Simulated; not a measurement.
# HfBF: from a guess to a relaxed structure, part 3 of 3

Aim: relax a trial structure of HfBF and see where it ends.

DFT PBE, scalar-relativistic, plane waves, PAW.

### Step 4. Full relaxation

The end of the coarse run is made exact in the group found at a tolerance of 0.06 Å and reduced to its primitive cell.

Input file input.yaml:

```yaml
crystal:
  lattice:
    - [3.8093833813, 0.0, 0.0]
    - [-1.9046916907, 3.299022781, 0.0]
    - [0.0, 0.0, 3.5648464739]
  atoms:
    - { symbol: Hf, position: [0.3333333333, 0.6666666667, 0.5] }
    - { symbol: B, position: [0.6666666667, 0.3333333333, 0.0] }
    - { symbol: F, position: [0.6666666667, 0.3333333333, 0.5] }
basis:
  ecutwfc: 420
kpoints:
  mp_grid: { grid: [12, 12, 14] }
hamiltonian:
  xc: pbe
scf:
  occupations: { method: gaussian, width: 0.1 }
output:
  forces: true
  stress: true
  eigenvalues: true
relax:
  adjacent_minimum: "off"
  f_tol: 0.01
  max_steps: 80
  cell: { stress_tol: 0.05 }
```

Started as:

```
$ dft run input.yaml --threads 1 --pin off --max-ram 2560MiB --backend cpu --events-out ev --progress --plain --runs-dir out
```

The program printed:

```text
Warning: RAYON_NUM_THREADS=1 ignored (pool sized by the plan → 1); use --threads N
Engine: dft, aarch64-unknown-linux-gnu
Pseudopotentials: kind: paw
Pseudopotential: Hf, paw, valence charge 26, recommended cutoff 420 eV (normal), Hf.paw
Pseudopotential: B, paw, valence charge 3, recommended cutoff 420 eV (normal), B.paw
Pseudopotential: F, paw, valence charge 7, recommended cutoff 420 eV (normal), F.paw
Functional definition: PBE
  parameter kappa = 0.804
  parameter beta = 0.06672455060314922
  exchange = pbe_x(kappa = kappa, mu = beta*pi^2/3)
  correlation = pbe_c(beta = beta)
Crystal: 3 atoms, lattice volume = 44.800 Å³
Basis set: ecut = 420 eV, 863 PW (Γ), exchange–correlation on 54×54×48 points (8 copies of the dense FFT grid, shifted against one another)
Bands: 22, of which v1, the nominal top of the filled ones, is band 18 counted from 1 (17 counted from 0)
Symmetry: 12 space group operations
Space group: P-6m2 (ITA 187), of the structure as read, at distance tolerance 3.6e-5 Å
k-points: 152 of 2016 (time reversal used)
Non-local potential: Hf, projectors of the file, l = 0: 3, l = 1: 2, l = 2: 2, l = 3: 3
Non-local potential: B, projectors of the file, l = 0: 2, l = 1: 2, l = 2: 1
Non-local potential: F, projectors of the file, l = 0: 2, l = 1: 2, l = 2: 1
PAW form: soft (Blöchl's): semilocal exchange-correlation on the pseudo side does not see the compensation charge
PAW one-centre angular grid: Hf, 590 points (default); XC on 64 Gauss nodes
PAW one-centre angular grid: B, 110 points (default); XC on 64 Gauss nodes
PAW one-centre angular grid: F, 110 points (default); XC on 64 Gauss nodes
Initial density: superposition of atomic densities (neutral atoms: chi_scale 0, normalization atom), corrected by the library's trained network
Initial wavefunctions: pseudopotential atomic-orbital guess
Functional: x = pbe(κ = 0.804, μ = 0.2195149727645171), c = pbe(β = 0.06672455060314922)
SCF iter   1: F=—  HF=-16681.622748 eV  |F-HF|=—  |Δ(HF+E_count)|=         —  Δρ=1.03e-2  dr2=7.55e-2  ethr=1.77e-3  ⟨swp⟩=3.9  Hψ=12224  notcnv=0
preconditioner: auto → Kerker (q_TF=auto, 2.631 Å⁻¹)  [metal: Δε(μ)=0.020 eV  Ē_g=13.703 eV  σ=0.100 eV  W_gap=0.11  n_scr=20 (ndim 8)  ℏωp=29.4 eV  f_vac=0.000  D(μ)=2.10/eV (n_scr^D=20)]
SCF iter   2: F=—  HF=-16681.609552 eV  |F-HF|=—  |Δ(HF+E_count)|=   1.32e-2  Δρ=4.44e-3  dr2=1.46e-2  ethr=2.10e-4  ⟨swp⟩=1.1  Hψ=4587  notcnv=0
SCF iter   3: F=—  HF=-16681.607559 eV  |F-HF|=—  |Δ(HF+E_count)|=   1.99e-3  Δρ=1.68e-3  dr2=1.88e-3  ethr=4.06e-5  ⟨swp⟩=2.0  Hψ=3745  notcnv=0
SCF iter   4: F=—  HF=-16681.607335 eV  |F-HF|=—  |Δ(HF+E_count)|=   2.24e-4  Δρ=6.84e-4  dr2=2.54e-4  ethr=5.23e-6  ⟨swp⟩=2.1  Hψ=4330  notcnv=0
SCF iter   5: F=—  HF=-16681.607329 eV  |F-HF|=—  |Δ(HF+E_count)|=   6.18e-6  Δρ=2.48e-4  dr2=2.66e-5  ethr=7.07e-7  ⟨swp⟩=2.3  Hψ=5958  notcnv=0
SCF iter   6: F=—  HF=-16681.607653 eV  |F-HF|=—  |Δ(HF+E_count)|=   3.24e-4  Δρ=6.88e-5  dr2=2.32e-6  ethr=7.39e-8  ⟨swp⟩=2.0  Hψ=6044  notcnv=0
SCF iter   7: F=—  HF=-16681.607653 eV  |F-HF|=—  |Δ(HF+E_count)|=   7.57e-8  Δρ=4.03e-5  dr2=7.06e-7  ethr=6.44e-9  ⟨swp⟩=2.0  Hψ=6088  notcnv=0
SCF iter   8: F=—  HF=-16681.607652 eV  |F-HF|=—  |Δ(HF+E_count)|=   4.74e-7  Δρ=1.84e-5  dr2=1.34e-7  ethr=1.96e-9  ⟨swp⟩=2.0  Hψ=5704  notcnv=0
SCF iter   9: F=-16681.607652 eV  HF=-16681.607652 eV  |F-HF|=1.82e-11  |Δ(HF+E_count)|=   2.92e-8  Δρ=4.62e-6  dr2=1.05e-8  ethr=2.78e-10  ⟨swp⟩=4.4  Hψ=11641  notcnv=0
SCF 1 converged in 9 iterations: F = -16681.607652 eV  dr2 = 1.05e-8
relax step   1: F+E_penalty+E_count = -16681.60765235 eV  Δ(F+E_penalty+E_count) = +0.000e0 eV  max|allowed force component| = 1.773e-17 eV/Å  Δτ_max = 0.0000 Å  P = +0.185 GPa  Ω = 44.800 Å³  (9 SCF iters, dr2 threshold 1.00e-7 eV, accepted)
Crystal: 3 atoms, lattice volume = 44.909 Å³
Basis set: ecut = 420 eV, 875 PW (Γ), exchange–correlation on 54×54×48 points (8 copies of the dense FFT grid, shifted against one another)
Initial density: handed on by an earlier stage of this run
Initial wavefunctions: those handed on with the density
iter 1 solved again at ethr=2.69e-7 eV; its pass at ethr=3.10e-3 eV (dr2=9.69e-5 eV) is discarded
SCF iter   1: F=—  HF=-16681.607444 eV  |F-HF|=—  |Δ(HF+E_count)|=         —  Δρ=4.12e-4  dr2=9.25e-5  ethr=2.69e-7  ⟨swp⟩=2.1  Hψ=17135  notcnv=0
preconditioner: auto → Kerker (q_TF=auto, 2.630 Å⁻¹)  [metal: Δε(μ)=0.012 eV  Ē_g=13.690 eV  σ=0.100 eV  W_gap=0.06  n_scr=20 (ndim 8)  ℏωp=29.3 eV  f_vac=0.000  D(μ)=2.19/eV (n_scr^D=20)]
SCF iter   2: F=—  HF=-16681.607739 eV  |F-HF|=—  |Δ(HF+E_count)|=   2.95e-4  Δρ=2.05e-4  dr2=1.59e-5  ethr=2.57e-7  ⟨swp⟩=2.0  Hψ=4106  notcnv=0
SCF iter   3: F=—  HF=-16681.607734 eV  |F-HF|=—  |Δ(HF+E_count)|=   4.80e-6  Δρ=8.23e-5  dr2=3.90e-6  ethr=4.41e-8  ⟨swp⟩=2.1  Hψ=5120  notcnv=0
SCF iter   4: F=—  HF=-16681.607733 eV  |F-HF|=—  |Δ(HF+E_count)|=   1.35e-6  Δρ=3.45e-5  dr2=4.65e-7  ethr=1.08e-8  ⟨swp⟩=2.0  Hψ=6071  notcnv=0
SCF iter   5: F=-16681.607733 eV  HF=-16681.607733 eV  |F-HF|=1.07e-8  |Δ(HF+E_count)|=   7.34e-8  Δρ=1.41e-5  dr2=6.06e-8  ethr=8.33e-10  ⟨swp⟩=4.3  Hψ=12497  notcnv=0
SCF 2 converged in 5 iterations: F = -16681.607733 eV  dr2 = 6.06e-8
relax step   2: F+E_penalty+E_count = -16681.60773286 eV  Δ(F+E_penalty+E_count) = -8.052e-5 eV  max|allowed force component| = 9.252e-18 eV/Å  Δτ_max = 0.0000 Å  P = -0.094 GPa  Ω = 44.909 Å³  energy of the carried Pulay correction = -2.311e-4 eV  (5 SCF iters, dr2 threshold 3.00e-7 eV, accepted)
Crystal: 3 atoms, lattice volume = 44.810 Å³
iter 1 solved again at ethr=1.70e-6 eV; its pass at ethr=3.10e-3 eV (dr2=6.12e-4 eV) is discarded
SCF iter   1: F=—  HF=-16681.607922 eV  |F-HF|=—  |Δ(HF+E_count)|=         —  Δρ=9.22e-4  dr2=6.45e-4  ethr=1.70e-6  ⟨swp⟩=2.0  Hψ=17086  notcnv=0
preconditioner: auto → Kerker (q_TF=auto, 2.631 Å⁻¹)  [metal: Δε(μ)=0.027 eV  Ē_g=13.698 eV  σ=0.100 eV  W_gap=0.15  n_scr=20 (ndim 8)  ℏωp=29.4 eV  f_vac=0.000  D(μ)=2.17/eV (n_scr^D=20)]
SCF iter   2: F=—  HF=-16681.607784 eV  |F-HF|=—  |Δ(HF+E_count)|=   1.37e-4  Δρ=4.79e-4  dr2=1.89e-4  ethr=1.70e-6  ⟨swp⟩=2.0  Hψ=3789  notcnv=0
SCF iter   3: F=—  HF=-16681.608036 eV  |F-HF|=—  |Δ(HF+E_count)|=   2.52e-4  Δρ=2.24e-4  dr2=4.78e-5  ethr=5.26e-7  ⟨swp⟩=1.6  Hψ=3746  notcnv=0
SCF iter   4: F=—  HF=-16681.608020 eV  |F-HF|=—  |Δ(HF+E_count)|=   1.60e-5  Δρ=7.21e-5  dr2=2.44e-6  ethr=1.33e-7  ⟨swp⟩=2.0  Hψ=4182  notcnv=0
SCF iter   5: F=—  HF=-16681.608020 eV  |F-HF|=—  |Δ(HF+E_count)|=   4.13e-7  Δρ=2.41e-5  dr2=2.63e-7  ethr=8.33e-10  ⟨swp⟩=3.1  Hψ=15081  notcnv=0
SCF iter   6: F=-16681.608019 eV  HF=-16681.608020 eV  |F-HF|=1.15e-7  |Δ(HF+E_count)|=   9.22e-8  Δρ=1.30e-5  dr2=7.93e-8  ethr=7.31e-10  ⟨swp⟩=4.3  Hψ=12326  notcnv=0
SCF 3 converged in 6 iterations: F = -16681.608019 eV  dr2 = 7.93e-8
relax step   3: F+E_penalty+E_count = -16681.60801940 eV  Δ(F+E_penalty+E_count) = -2.865e-4 eV  max|allowed force component| = 1.966e-17 eV/Å  Δτ_max = 0.0000 Å  P = +0.105 GPa  Ω = 44.810 Å³  energy of the carried Pulay correction = -5.335e-5 eV  (6 SCF iters, dr2 threshold 3.00e-7 eV, accepted)
Crystal: 3 atoms, lattice volume = 44.858 Å³
iter 1 solved again at ethr=2.12e-7 eV; its pass at ethr=3.10e-3 eV (dr2=7.63e-5 eV) is discarded
SCF iter   1: F=—  HF=-16681.607671 eV  |F-HF|=—  |Δ(HF+E_count)|=         —  Δρ=3.18e-4  dr2=7.82e-5  ethr=2.12e-7  ⟨swp⟩=2.0  Hψ=16885  notcnv=0
preconditioner: auto → Kerker (q_TF=auto, 2.630 Å⁻¹)  [metal: Δε(μ)=0.010 eV  Ē_g=13.697 eV  σ=0.100 eV  W_gap=0.06  n_scr=20 (ndim 8)  ℏωp=29.3 eV  f_vac=0.000  D(μ)=2.18/eV (n_scr^D=20)]
SCF iter   2: F=—  HF=-16681.607968 eV  |F-HF|=—  |Δ(HF+E_count)|=   2.96e-4  Δρ=1.66e-4  dr2=2.25e-5  ethr=2.12e-7  ⟨swp⟩=2.0  Hψ=3821  notcnv=0
SCF iter   3: F=—  HF=-16681.607961 eV  |F-HF|=—  |Δ(HF+E_count)|=   6.98e-6  Δρ=7.31e-5  dr2=5.49e-6  ethr=6.25e-8  ⟨swp⟩=1.2  Hψ=3382  notcnv=0
SCF iter   4: F=—  HF=-16681.607959 eV  |F-HF|=—  |Δ(HF+E_count)|=   1.91e-6  Δρ=2.43e-5  dr2=2.48e-7  ethr=1.53e-8  ⟨swp⟩=2.0  Hψ=4279  notcnv=0
SCF iter   5: F=—  HF=-16681.607959 eV  |F-HF|=—  |Δ(HF+E_count)|=   1.05e-8  Δρ=1.34e-5  dr2=8.76e-8  ethr=2.91e-10  ⟨swp⟩=4.7  Hψ=12721  notcnv=0
SCF iter   6: F=-16681.607959 eV  HF=-16681.607959 eV  |F-HF|=2.15e-9  |Δ(HF+E_count)|=   6.66e-8  Δρ=5.71e-6  dr2=1.31e-8  ethr=2.43e-10  ⟨swp⟩=4.1  Hψ=12038  notcnv=0
SCF 4 converged in 6 iterations: F = -16681.607959 eV  dr2 = 1.31e-8
relax step   4: F+E_penalty+E_count = -16681.60795881 eV  Δ(F+E_penalty+E_count) = +6.060e-5 eV  max|allowed force component| = 2.159e-17 eV/Å  Δτ_max = 0.0000 Å  P = -0.002 GPa  Ω = 44.858 Å³  energy of the carried Pulay correction = -1.451e-4 eV  (6 SCF iters, dr2 threshold 1.05e-7 eV, accepted)
Initial wavefunctions: pseudopotential atomic-orbital guess (no wavefunctions were taken with the density)
iter 1 solved again at ethr=7.75e-8 eV; its pass at ethr=3.10e-3 eV (dr2=2.79e-5 eV) is discarded
SCF iter   1: F=—  HF=-16681.607792 eV  |F-HF|=—  |Δ(HF+E_count)|=         —  Δρ=2.94e-5  dr2=6.36e-8  ethr=7.75e-8  ⟨swp⟩=3.1  Hψ=21847  notcnv=0
SCF iter   2: F=—  HF=-16681.608107 eV  |F-HF|=—  |Δ(HF+E_count)|=   3.15e-4  Δρ=1.65e-5  dr2=2.67e-8  ethr=1.77e-10  ⟨swp⟩=3.0  Hψ=6969  notcnv=0
SCF iter   3: F=—  HF=-16681.608107 eV  |F-HF|=—  |Δ(HF+E_count)|=   1.19e-7  Δρ=6.26e-6  dr2=5.57e-9  ethr=7.42e-11  ⟨swp⟩=2.0  Hψ=5336  notcnv=0
SCF iter   4: F=—  HF=-16681.608107 eV  |F-HF|=—  |Δ(HF+E_count)|=   2.12e-8  Δρ=1.84e-6  dr2=1.27e-9  ethr=1.55e-11  ⟨swp⟩=3.0  Hψ=6257  notcnv=0
SCF iter   5: F=—  HF=-16681.608107 eV  |F-HF|=—  |Δ(HF+E_count)|=  1.60e-10  Δρ=6.95e-7  dr2=3.03e-10  ethr=3.52e-12  ⟨swp⟩=2.0  Hψ=5208  notcnv=0
SCF iter   6: F=—  HF=-16681.608107 eV  |F-HF|=—  |Δ(HF+E_count)|=  1.20e-10  Δρ=4.64e-7  dr2=1.01e-10  ethr=1.00e-12  ⟨swp⟩=2.0  Hψ=6021  notcnv=0
SCF iter   7: F=-16681.608107 eV  HF=-16681.608107 eV  |F-HF|=3.64e-12  |Δ(HF+E_count)|=  5.46e-11  Δρ=9.92e-8  dr2=6.62e-12  ethr=1.00e-12  ⟨swp⟩=4.3  Hψ=15708  notcnv=0
SCF 5 converged in 7 iterations: F = -16681.608107 eV  dr2 = 6.62e-12
relax step   5: F+E_penalty+E_count = -16681.60810742 eV  Δ(F+E_penalty+E_count) = -1.486e-4 eV  max|allowed force component| = 1.388e-17 eV/Å  Δτ_max = 0.0000 Å  P = +0.005 GPa  Ω = 44.858 Å³  stress off target by 1.38e-2 GPa  SCF on the basis re-selected at this cell (its energy is not comparable with the rows above)  (7 SCF iters)
basis re-selected at this cell: Δ(F+E_penalty+E_count) = -1.486e-4 eV, ΔP = +0.007 GPa vs the last step (what re-selecting the basis moved, of the pressure what is left beyond the Pulay correction that the steps carried, after the strain that the cell walked since its last selection, with what the two solves' SCF thresholds leave and, on support functions, any second-order correction that the steps lacked; it is no measure of the basis error at this ecutwfc). This SCF's stress stands 1.38e-2 GPa from its target on what of the cell is left free (relax.cell.stress_tol is 5.00e-2 GPa) and its largest allowed force component is 1.39e-17 eV/Å (relax.f_tol is 1.00e-2 eV/Å): within both
SCF converged after 7 iterations
Free energy (F): -16681.608107 eV
Harris-Foulkes:  -16681.608107 eV  (|F-HF|=3.64e-12)
Internal energy: -16681.597224 eV  (E = F + TS)
E sigma→0 (E₀):  -16681.602666 eV
Entropy (-TS):   -0.010884 eV (-3.628 meV/atom)
Fermi energy:    13.062932 eV
--- Per-component energies (eV) ---
  E_band       = -173.403180
  E_kinetic    = 666.895922
  E_local      = -6963.105976  (includes V_loc(G=0)·N_el)
  E_nonlocal   = -1158.332881
  E_hartree    = 3159.776351
  E_xc         = -406.629564
  E_vxc        = -399.907731  (∫ρ·V_xc dr)
  E_paw        = -7203.521320  (= ΣΔE_a)
  E_vpaw       = 1361.492800  (= ΣTr[D̂ρ^β])
  E_aug_tail   = 0.002051  (compensation charges beyond the density's cutoff)
  E_ewald      = -4776.681806
  E_smearing   = -0.010884  (= −TS)
  E_closure    = -0.000000  (closes the sum)
  Σ components = -16681.608107   (vs F -16681.608107, Δ=0.00e0)
--- Forces (eV/Å), atoms counted from 1 ---
  atom   1  Hf    -0.00000000     0.00000000     0.00000000
  atom   2  B      0.00000000     0.00000000     0.00000000
  atom   3  F      0.00000000     0.00000000     0.00000000
  max |Σ_I F_I| component: 4.63e-17 eV/Å
--- Stress (GPa, compression-positive) ---
        0.013790      -0.000000       0.000000
       -0.000000       0.013790       0.000000
        0.000000       0.000000      -0.012770
  P = ⅓ Tr σ = 0.0049 GPa (0.049 kbar)
--- Band table (eV; the first three rows and the last of 152) ---
  k-point 0: bands = ["-50.4389", "-19.2048", "-19.2048", "-18.6689", "-15.8062", "-0.4541", "-0.4497", "-0.3689", "-0.3689", "-0.3500", "-0.3459", "-0.3459", "1.7417", "2.3968", "2.3968", "6.2305", "13.0708", "14.6921", "14.6921", "15.3738", "15.3738", "16.1923"]
  k-point 1: bands = ["-50.4387", "-19.2043", "-19.2043", "-18.6750", "-15.8055", "-0.4541", "-0.4496", "-0.3691", "-0.3691", "-0.3511", "-0.3455", "-0.3455", "1.6893", "2.4047", "2.4047", "6.3770", "13.0885", "14.5290", "14.5290", "15.3454", "15.3454", "16.2594"]
  k-point 2: bands = ["-50.4382", "-19.2028", "-19.2028", "-18.6921", "-15.8037", "-0.4540", "-0.4495", "-0.3697", "-0.3697", "-0.3543", "-0.3443", "-0.3443", "1.5550", "2.4268", "2.4268", "6.7914", "13.1255", "14.1169", "14.1169", "15.3554", "15.3554", "16.4447"]
  k-point 151: bands = ["-50.4308", "-19.6602", "-19.2749", "-18.7702", "-15.1516", "-0.5466", "-0.4675", "-0.4182", "-0.3687", "-0.3502", "-0.3310", "-0.3235", "0.9168", "2.5918", "3.1835", "9.8850", "11.4054", "12.0942", "12.5867", "15.3794", "17.0280", "17.0545"]
--- Relaxed structure (4 steps of the walk, 4 accepted, 1 SCFs on fresh bases) ---
  F+E_penalty+E_count = -16681.60810742 eV   max|allowed force component| = 1.388e-17 eV/Å   (the final SCF, on the basis selected at the relaxed cell)
  cell:  # Å, volume = 44.8582 Å³
    - [3.818019969091347, 2.893293231671595e-11, 0.0]
    - [-1.9090099845707302, 3.3065022853749175, 0.0]
    - [0.0, 0.0, 3.553324544514383]
  atoms:
    - { symbol: Hf, position: [0.33333333333333337, 0.6666666666666667, 0.5] }
    - { symbol: B, position: [0.6666666666666666, 0.3333333333333333, 0.0] }
    - { symbol: F, position: [0.6666666666666666, 0.3333333333333333, 0.5] }
```

Run time: 84 s. Hardware: 1 thread of Arm Neoverse V1, shared host; peak memory 0.45 GiB.

Step by step:

```
step  energy from step 1 (eV/cell)  largest force component (eV/Å)  pressure (GPa)  volume (Å³)
   1                        0.0000                          0.0000            0.18        44.80
   2                       -0.0001                          0.0000           -0.09        44.91
   3                       -0.0004                          0.0000            0.10        44.81
   4                       -0.0003                          0.0000            0.00        44.86
   5                       -0.0005                          0.0000            0.00        44.86
```

Step 1 is the start. Step 5 repeats the geometry before it on a plane-wave basis chosen anew for that cell, so its energy need not be comparable with the rows above.

|  | before | after | change |
| --- | --- | --- | --- |
| a (Å) | 3.809 | 3.818 | +0.2 % |
| b (Å) | 3.809 | 3.818 | +0.2 % |
| c (Å) | 3.565 | 3.553 | -0.3 % |
| volume (Å³/atom) | 14.93 | 14.95 | +0.1 % |
| shortest distance (Å) | 1.782 | 1.777 | -0.3 % |
| space group (0.01 Å) | P-6m2 | P-6m2 | same |

Forces and stress were held to the start's 12 operations: a distortion of lower symmetry was not tested.

### Step 5. Summary of results

What follows sums up all 3 parts. Changes of volume or cell count from the first structure of part 1.

| quantity | value |
| --- | --- |
| symmetry at the end (tolerance 0.05 Å) | space group P-6m2 (No. 187) |
| conventional cell | a = 3.818 Å, b = 3.818 Å, c = 3.553 Å, α = 90.00°, β = 90.00°, γ = 120.00° |
| volume | 14.95 Å³/atom |
| energy over the elements (uncorrected; H, N, O, F and Cl as molecules) | +0.42 eV/atom |
| gap on the mesh | none (metal) |

The space group P-6m2 (No. 187) is kept, and the volume per atom grows by 10.6 % from the first guess. The formation energy is positive, so the separate elements lie lower. No finished test with a distortion of lower symmetry is shown, so the end may be a saddle point. Spin-orbit coupling is left out for Hf.
